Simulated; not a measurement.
# ThSi2 (I4_1/amd): Hubbard U from linear response, part 4 of 4

What U does linear response give for ThSi2 (I4_1/amd), and how much does it depend on the protocol?

DFT with U by linear response, scalar-relativistic, plane waves, PAW. Earlier steps stand in the parts before.

**5. PBE, one shot, started from U = 0, 2×2×2 q-mesh, all-electron atomic projectors**

input.yaml

```yaml
crystal:
  lattice:
    - [-2.0594587958, 2.0594587958, 7.1976734339]
    - [2.0594587958, -2.0594587958, 7.1976734339]
    - [2.0594587958, 2.0594587958, -7.1976734339]
  atoms:
    - { symbol: Th, position: [0.0, 0.0, 0.0] }
    - { symbol: Th, position: [0.75, 0.25, 0.5] }
    - { symbol: Si, position: [0.4168105374, 0.4168105374, 0.0] }
    - { symbol: Si, position: [0.1668105374, 0.6668105374, 0.5] }
    - { symbol: Si, position: [0.3331894626, 0.8331894626, 0.5] }
    - { symbol: Si, position: [0.5831894626, 0.5831894626, 0.0] }
basis:
  ecutwfc: 420
  ecutrho_ratio: 4
kpoints:
  mp_grid: { grid: [8, 8, 8] }
hamiltonian:
  xc: pbe
  hubbard:
    sites: [{ species: Th, l: f, u_eff: linear-response }]
    lr: { qmesh: [2, 2, 2] }
    projectors: all-electron-atomic
scf:
  occupations: { method: gaussian, width: 0.05 }
output:
  forces: true
  stress: true
  eigenvalues: true
  populations: true
  hubbard: { sites: [{ species: Th, l: f }] }
  dos: { projected: true, de: 0.02 }
  write_density: true
  write_potential: true
  elf: true
  volumetric_format: npy
```

Started as:

```
$ dft run input.yaml --threads 8 --pin off --max-ram 12288MiB --backend cpu --events-out ev --progress --plain --runs-dir out
```

The log of the run:

```text
Warning: output.stress: scf.convergence.dr2_threshold = 1e-7 eV (the SCF's general default) is looser than the 6e-10 eV advised for a printed stress (1e-10 eV for each atom of the cell: 6). What an SCF threshold leaves in a stress goes as its square root, and in the free energy as the threshold itself, and one threshold admits the most on a small cell: of the crystals measured, under no hybrid functional and no lock of the moments, on runs that ended without the residual-converged pass, on stresses that held no estimate of that error, the worst erred by over 100 MPa in a component at 1e-7 eV an atom and by under 5 at 1e-10. Set scf.convergence.dr2_threshold to 6e-10 eV or tighter. The threshold is an SCF's pass mark: one that does not reach it within its budget of iterations ends unconverged, or closes short of it on a stop that the run arms, and scf.convergence.dr2_threshold's page says what that costs each kind of run
Warning: RAYON_NUM_THREADS=8 ignored (pool sized by the plan → 8); use --threads N
basis.fft_grid_basis auto: the FFT boxes are laid along the combinations [[1, -1, 0], [0, 1, 0], [1, 0, 1]] of the cell's own vectors, 5.825, 7.765 and 4.119 Å long. The dense box has 40×54×30 points. Along the cell's own vectors, as sized, it would have 54×54×54, 2.43 times as many. Of the 16 symmetry operations that the crystal satisfies within crystal.symmetry.tolerance (time reversal apart; of a slab, those that keep its plane) the dense box along the cell's own vectors carries 16, and the one as laid loses 14 of those. basis.fft_grid_basis: typed keeps the cell's own vectors: state it where this run's energies or levels are differenced outside the engine with another run's, or held beside a run that keeps those vectors. Those combinations have planes normal to reciprocal vector 3, as the cell's own vectors have. Each planar average written beside output.write_density, output.write_potential has a row for each plane of the box: 30. The volumetric files lie along those combinations, not along the cell's own vectors: a cube or XSF file states them, and fields.json those of NumPy files.
Th: projections on atomic orbitals take those of the free atom [Xe 4f14 5d10] 5f0 6s2 6p6 6d2 7s2, of charge +0.00 (hamiltonian.pseudopotentials.projection_atoms); the dataset's partial waves leave at most 9.8e-5 of an orbital's norm unspanned inside its sphere
Si: projections on atomic orbitals take those of the free atom [Ne] 3s2 3p2, of charge +0.00 (hamiltonian.pseudopotentials.projection_atoms); the dataset's partial waves leave at most 6.1e-8 of an orbital's norm unspanned inside its sphere
Engine: dft, aarch64-unknown-linux-gnu
Pseudopotentials: kind: paw
Pseudopotential: Th, paw, valence charge 12, recommended cutoff 420 eV (normal), Th.paw
Pseudopotential: Si, paw, valence charge 4, recommended cutoff 420 eV (normal), Si.paw
Functional definition: PBE
  parameter kappa = 0.804
  parameter beta = 0.06672455060314922
  exchange = pbe_x(kappa = kappa, mu = beta*pi^2/3)
  correlation = pbe_c(beta = beta)
davidson cushion auto → on  (block headroom 6 < Hubbard manifold empty extent 14; pin scf.eigensolver.cushion to override)
LR-U cycle 1: input U_eff = [0.000, 0.000] eV
Crystal: 6 atoms, lattice volume = 122.112 Å³
Basis set: ecut = 420 eV, 2365 PW (Γ), FFT grids on a1−a2, a2, a1+a3, exchange–correlation on 80×108×60 points (8 copies of the dense FFT grid, shifted against one another)
Bands: 26, of which v1, the nominal top of the filled ones, is band 20 counted from 1 (19 counted from 0)
Symmetry: 16 space group operations
Space group: I41/amd (ITA 141), of the structure as read, at distance tolerance 5.0e-5 Å
k-points: 59 of 512
Non-local potential: Th, projectors of the file, l = 0: 3, l = 1: 2, l = 2: 2, l = 3: 3
Non-local potential: Si, projectors of the file, l = 0: 2, l = 1: 2, l = 2: 2
PAW form: soft (Blöchl's): semilocal exchange-correlation on the pseudo side does not see the compensation charge
PAW one-centre angular grid: Th, 590 points (default); XC on 64 Gauss nodes
PAW one-centre angular grid: Si, 110 points (default); XC on 64 Gauss nodes
Initial density: superposition of atomic densities (chi_scale 0.1, normalization cell, long waves of neutral atoms under a Hubbard term (reshape's long-wave potential 0.00 eV rms, cloud 3.17 Å wide))
Initial wavefunctions: pseudopotential atomic-orbital guess
Functional: x = pbe(κ = 0.804, μ = 0.2195149727645171), c = pbe(β = 0.06672455060314922)
iter 1 solved again at ethr=1.78e-3 eV; its pass at ethr=1.00e-1 eV (dr2=7.11e-1 eV) is discarded
SCF iter   1: F=—  HF=-29014.416637 eV  |F-HF|=—  |Δ(HF+E_count)|=         —  Δρ=2.26e-2  dr2=7.19e-1  ethr=1.78e-3  ⟨swp⟩=5.0  Hψ=10827  notcnv=0
preconditioner: auto → Kerker (q_TF=auto, 2.265 Å⁻¹)  [metal: Δε(μ)=0.005 eV  Ē_g=10.129 eV  σ=0.050 eV  W_gap=0.06  n_scr=24 (ndim 8)  ℏωp=20.2 eV  f_vac=0.000  D(μ)=4.12/eV (n_scr^D=32)]
SCF iter   2: F=—  HF=-29014.288722 eV  |F-HF|=—  |Δ(HF+E_count)|=   1.28e-1  Δρ=1.42e-2  dr2=2.93e-1  ethr=1.78e-3  ⟨swp⟩=2.1  Hψ=3427  notcnv=0  defer=4
SCF iter   3: F=—  HF=-29014.255717 eV  |F-HF|=—  |Δ(HF+E_count)|=   3.30e-2  Δρ=4.55e-3  dr2=5.96e-2  ethr=7.32e-4  ⟨swp⟩=6.5  Hψ=5687  notcnv=0  defer=21
SCF iter   4: F=—  HF=-29014.242212 eV  |F-HF|=—  |Δ(HF+E_count)|=   1.35e-2  Δρ=1.78e-3  dr2=7.96e-3  ethr=1.49e-4  ⟨swp⟩=5.2  Hψ=4587  notcnv=0  defer=9
iter 5 solved again at ethr=1.03e-7 eV; its pass at ethr=1.99e-5 eV (dr2=4.10e-5 eV) is discarded
SCF iter   5: F=—  HF=-29014.241513 eV  |F-HF|=—  |Δ(HF+E_count)|=   6.99e-4  Δρ=1.83e-4  dr2=3.28e-5  ethr=1.03e-7  ⟨swp⟩=5.5  Hψ=11137  notcnv=0
eigensolver tolerance schedule: the retry pair's looser diagonalisation over-reported the residual by 0.25 of it (diagonalisation noise at 0.25 of the residual, at the tolerance the schedule requests for it); recorded, not acted on — ethr = c·dr2/N_el stays at c = 1.0e-1
SCF iter   6: F=—  HF=-29014.241521 eV  |F-HF|=—  |Δ(HF+E_count)|=   7.46e-6  Δρ=6.22e-5  dr2=8.01e-6  ethr=8.21e-8  ⟨swp⟩=2.0  Hψ=3093  notcnv=0
SCF iter   7: F=—  HF=-29014.241520 eV  |F-HF|=—  |Δ(HF+E_count)|=   9.88e-7  Δρ=1.15e-5  dr2=3.44e-7  ethr=2.00e-8  ⟨swp⟩=5.0  Hψ=3562  notcnv=0
SCF iter   8: F=—  HF=-29014.241520 eV  |F-HF|=—  |Δ(HF+E_count)|=   1.87e-7  Δρ=3.94e-6  dr2=2.07e-8  ethr=8.59e-10  ⟨swp⟩=5.5  Hψ=5687  notcnv=0
[... 2 lines left out ...]
SCF iter  11: F=—  HF=-29014.241520 eV  |F-HF|=—  |Δ(HF+E_count)|=  3.64e-12  Δρ=8.91e-8  dr2=2.36e-11  ethr=1.00e-12  ⟨swp⟩=2.1  Hψ=3098  notcnv=0
SCF iter  12: F=-29014.241520 eV  HF=-29014.241520 eV  |F-HF|=3.64e-12  |Δ(HF+E_count)|=  1.82e-11  Δρ=3.03e-8  dr2=3.06e-12  ethr=1.00e-12  ⟨swp⟩=2.0  Hψ=3091  notcnv=0
SCF 1 converged in 12 iterations: F = -29014.241520 eV  dr2 = 3.06e-12
LR-U reference ψ shed before the perturbed-orbit SCFs — 0.05 GiB of wavefunction and exchange-operator storage released
NSCF: frozen V_eff on 59 k-points
NSCF: frozen V_eff on 300 k-points
DFPT response loops at q = (0, -0.5, 0) (fractional): preconditioner auto → Kerker (q_TF=auto, 2.265 Å⁻¹) (partly filled bands, converged f_vac=0.000); β = 1.00, the filter's whole step (`scf.mixing.beta` (0.50) is not read by the response loops under this deck's `scf.mixing.preconditioner`; to damp them name `kerker` or `kerker_dos`, under which they read `scf.mixing.beta`, and type it under 1.00, their step now; both keys bind the ground state too); Broyden in place of MSR1
NSCF: frozen V_eff on 190 k-points
DFPT response loops at q = (0, 0, -0.5) (fractional): mixed as the last ones told, above
NSCF: frozen V_eff on 59 k-points
DFPT response loops at q = (0, 0, 0) (fractional): mixed as the last ones told, above
NSCF: frozen V_eff on 118 k-points
DFPT response loops at q = (-0.5, -0.5, -0.5) (fractional): mixed as the last ones told, above
LR-U cycle 1: largest |computed − input| of the U and V asked for = 1.5514 eV
LR-U result after 1 cycle(s), on the 2×2×2 q mesh at shift [0, 0, 0]:
  orbit [0, 1]: n₀ = 1.0334, χ₀ = -0.5369 eV⁻¹, χ = -0.2923 eV⁻¹, U = 1.551 eV (written back: yes)
  q = [0.0000, 0.0000, 0.0000], weight 0.1250: sites [0] shifted on 59 pairs of k-points with 26 bands, 4 passes, the loops' stops and last bands leave some 2.0e-4 eV⁻¹ in χ
  q = [0.0000, 0.0000, -0.5000], weight 0.2500: sites [0] shifted on 95 pairs of k-points with 26 bands, 4 passes, the loops' stops and last bands leave some 2.4e-4 eV⁻¹ in χ
  q = [0.0000, -0.5000, 0.0000], weight 0.5000: sites [0] shifted on 150 pairs of k-points with 26 bands, 4 passes, the loops' stops and last bands leave some 2.5e-4 eV⁻¹ in χ
  q = [-0.5000, -0.5000, -0.5000], weight 0.1250: sites [0] shifted on 59 pairs of k-points with 26 bands, 4 passes, the loops' stops and last bands leave some 3.1e-4 eV⁻¹ in χ
iter 1 solved again at ethr=2.94e-3 eV; its pass at ethr=3.10e-3 eV (dr2=1.18e0 eV) is discarded
SCF iter   1: F=—  HF=-29013.186567 eV  |F-HF|=—  |Δ(HF+E_count)|=         —  Δρ=2.60e-2  dr2=1.19e0  ethr=2.94e-3  ⟨swp⟩=1.0  Hψ=10432  notcnv=0
preconditioner: auto → Kerker (q_TF=auto, 2.265 Å⁻¹)  [metal: Δε(μ)=0.020 eV  Ē_g=10.433 eV  σ=0.050 eV  W_gap=0.22  n_scr=24 (ndim 8)  ℏωp=20.2 eV  f_vac=0.000  D(μ)=3.67/eV (n_scr^D=32)]
SCF iter   2: F=—  HF=-29012.966355 eV  |F-HF|=—  |Δ(HF+E_count)|=   2.20e-1  Δρ=1.53e-2  dr2=3.57e-1  ethr=2.94e-3  ⟨swp⟩=3.2  Hψ=2377  notcnv=0  defer=1
SCF iter   3: F=—  HF=-29012.872884 eV  |F-HF|=—  |Δ(HF+E_count)|=   9.35e-2  Δρ=2.38e-3  dr2=5.71e-3  ethr=8.93e-4  ⟨swp⟩=5.0  Hψ=3640  notcnv=0  defer=2
SCF iter   4: F=—  HF=-29012.873038 eV  |F-HF|=—  |Δ(HF+E_count)|=   1.54e-4  Δρ=3.57e-4  dr2=1.66e-4  ethr=1.43e-5  ⟨swp⟩=2.5  Hψ=2619  notcnv=0  defer=7
SCF iter   5: F=—  HF=-29012.873024 eV  |F-HF|=—  |Δ(HF+E_count)|=   1.38e-5  Δρ=5.44e-5  dr2=4.72e-6  ethr=4.16e-7  ⟨swp⟩=2.6  Hψ=2520  notcnv=0  defer=8
SCF iter   6: F=—  HF=-29012.873026 eV  |F-HF|=—  |Δ(HF+E_count)|=   2.40e-6  Δρ=1.17e-5  dr2=2.21e-7  ethr=1.18e-8  ⟨swp⟩=2.8  Hψ=2547  notcnv=0  defer=8
SCF iter   7: F=-29012.873026 eV  HF=-29012.873026 eV  |F-HF|=5.15e-9  |Δ(HF+E_count)|=  1.13e-10  Δρ=1.92e-6  dr2=8.77e-9  ethr=2.50e-10  ⟨swp⟩=13.4  Hψ=12443  notcnv=0
SCF 2 converged in 7 iterations: F = -29012.873026 eV  dr2 = 8.77e-9
SCF converged after 7 iterations
Free energy (F): -29012.873026 eV
Harris-Foulkes:  -29012.873026 eV  (|F-HF|=5.15e-9)
Internal energy: -29012.867068 eV  (E = F + TS)
E sigma→0 (E₀):  -29012.870047 eV
Entropy (-TS):   -0.005959 eV (-0.993 meV/atom)
Fermi energy:    13.469575 eV
--- Per-component energies (eV) ---
  E_band       = 54.067557
  E_kinetic    = 618.927233
  E_local      = -706.534342  (includes V_loc(G=0)·N_el)
  E_nonlocal   = 416.838159
  E_hartree    = 186.828421
  E_xc         = -1003.880064
  E_vxc        = -549.370508  (∫ρ·V_xc dr)
  E_hubbard    = 1.257965  (on-site DFT+U / exact-exchange correction)
  E_vhub       = 1.160938  (the Hubbard potential's part of the band-sum identity)
  E_paw        = -26146.427053  (= ΣΔE_a)
  E_vpaw       = -100.608833  (= ΣTr[D̂ρ^β])
  E_aug_tail   = 0.000024  (compensation charges beyond the density's cutoff)
  E_ewald      = -2379.877410
  E_smearing   = -0.005959  (= −TS)
  E_closure    = 0.000000  (closes the sum)
  Σ components = -29012.873026   (vs F -29012.873026, Δ=0.00e0)
--- Forces (eV/Å), atoms counted from 1 ---
  atom   1  Th     0.00000000     0.00000000     0.00000000
  atom   2  Th     0.00000000     0.00000000     0.00000000
  atom   3  Si     0.00000000     0.00000000    -0.04883773
  atom   4  Si    -0.00000000    -0.00000000    -0.04883773
  atom   5  Si     0.00000000    -0.00000000     0.04883773
  atom   6  Si    -0.00000000    -0.00000000     0.04883773
  max |Σ_I F_I| component: 1.39e-17 eV/Å
--- Stress (GPa, compression-positive) ---
        3.023748       0.000000       0.000000
        0.000000       3.023748       0.000000
        0.000000       0.000000       3.031299
  P = ⅓ Tr σ = 3.0263 GPa (30.263 kbar)
--- Band table (eV; the first three rows and the last of 59) ---
  k-point 0: bands = ["-26.4149", "-26.3897", "-4.8881", "-4.2390", "-4.2390", "-4.2240", "-4.2240", "-4.1686", "1.5430", "4.4261", "4.6995", "9.8031", "9.8031", "9.8153", "10.3081", "10.8714", "10.8714", "11.7873", "12.1982", "12.4763", "13.4453", "14.1659", "14.1659", "14.2894", "14.2894", "14.6668"]
  k-point 1: bands = ["-26.4095", "-26.3858", "-4.8305", "-4.3456", "-4.3289", "-4.3178", "-4.2890", "-4.1499", "1.9568", "4.3798", "5.0054", "8.7427", "8.9184", "9.7620", "10.1427", "11.0829", "11.5992", "12.1196", "12.3497", "12.3622", "12.9313", "13.7628", "13.9249", "14.6167", "14.6514", "15.0254"]
  k-point 2: bands = ["-26.3964", "-26.3778", "-4.6959", "-4.5532", "-4.4946", "-4.4701", "-4.4273", "-4.1594", "2.8080", "4.4294", "5.0143", "8.0572", "8.1705", "8.8022", "9.7804", "11.2012", "11.3038", "11.8803", "12.5098", "12.6484", "13.2335", "13.7616", "15.1808", "15.2012", "15.4404", "15.4467"]
  k-point 58: bands = ["-26.4024", "-26.4024", "-4.5555", "-4.5555", "-4.2955", "-4.2955", "-4.1648", "-4.1648", "2.4818", "2.4818", "7.2546", "7.2546", "9.7559", "9.7559", "10.5920", "10.5920", "10.8508", "10.8508", "13.5075", "13.5075", "14.0011", "14.0011", "14.8377", "14.8377", "14.9773", "14.9773"]
Occupation matrices written to <dir>
--- Löwdin populations: 6 sites ---
  site symbol       q [e]
     0     Th     11.8821
     1     Th     11.8821
     2     Si      3.9745
     3     Si      3.9745
     4     Si      3.9745
     5     Si      3.9745
  spilling = 0.008442 (of n_electrons = 40.000000)
--- Occupation matrices: 2 shells (run DFT+U table (all-electron-atomic); ε = 1.23e-3) ---
  Th0 f_5F: site group D2d (-42m)
  Th0 f_5F -      Tr n = 0.4340  λ = 0.045 0.045 0.051 0.061 0.071 0.071 0.091  [2× xz2 0.38 E(1.00) | z(x2-y2) 1.00 A1(1.00) | z3 1.00 B2(1.00) | 2× x(x2-3y2) 0.38 E(1.00) | xyz 1.00 A2(1.00)]
  Th1 f_5F: site group D2d (-42m)
  Th1 f_5F -      Tr n = 0.4340  λ = 0.045 0.045 0.051 0.061 0.071 0.071 0.091  [2× xz2 0.38 E(1.00) | z(x2-y2) 1.00 A1(1.00) | z3 1.00 B2(1.00) | 2× x(x2-3y2) 0.38 E(1.00) | xyz 1.00 A2(1.00)]
  Tr n, λ and their labels are of the run-group-symmetrised matrices; stabiliser: 32 of 32 elements of G0×{1,Θ} (closed), max defect 2.6e-16 at τ = 2.6e-4
```

It took 45 s on 8 threads of Arm Neoverse V1, shared host; peak memory 1.6 GiB.

Result: volume 20.352 Å³/atom, pressure 3.03 GPa, metallic.

U = χ0⁻¹ − χ⁻¹ is taken from the full response matrices; their on-site elements and the result:

```
shell on atoms  occupation in the state that responds  χ0 (1/eV)  χ (1/eV)  U (eV)
       Th 1, 2                                   1.03     -0.537    -0.292    1.55
```

Counts of states by energy window, in eV from the Fermi level:

```
from  to  total  Si 3p  Th 6d  Th 5f  Si 3s
  -7  -6   1.28   0.62   0.14   0.03   0.39
  -6  -5   0.72   0.38   0.10   0.01   0.16
  -5  -4   3.45   2.39   0.56   0.06   0.14
  -4  -3   2.56   1.68   0.53   0.05   0.07
  -3  -2   4.85   2.46   1.92   0.12   0.09
  -2  -1   1.57   0.51   0.77   0.12   0.10
  -1   0   3.33   1.02   1.06   0.58   0.44
```

Below -7 eV the file holds 4.1 more states, down to its end at -10 eV.

**6. Results**

What follows sums up all 4 parts.

| protocol | U (eV) | gap with that U (eV) | pressure (GPa) | wall time | CPU time |
| --- | --- | --- | --- | --- | --- |
| PBE, one shot, started from U = 0, 2×2×2 q-mesh, all-electron orthogonalised atomic projectors | 2.24 on Th | metal | 2.6 | 49 s | 6.1 min |
| PBE, self-consistent, started from U = 0, 2×2×2 q-mesh, all-electron orthogonalised atomic projectors | 2.02 on Th | metal | 2.4 | 2.9 min | 22 min |
| LDA, one shot, started from U = 0, 2×2×2 q-mesh, all-electron orthogonalised atomic projectors | 2.24 on Th | metal | -2.3 | 45 s | 5.7 min |
| PBE, one shot, started from U = 0, 2×2×2 q-mesh, all-electron atomic projectors | 1.55 on Th | metal | 3.0 | 45 s | 5.7 min |

U on the Th atoms ranges from 1.6 to 2.2 eV over these protocols: it depends on the protocol, as the rows show. The base state had no gap (PBE); with the computed U the gap is zero in every run. Spin–orbit coupling is left out, though the cell holds Th; in elements this heavy it can shift levels and gaps by tenths of an eV.
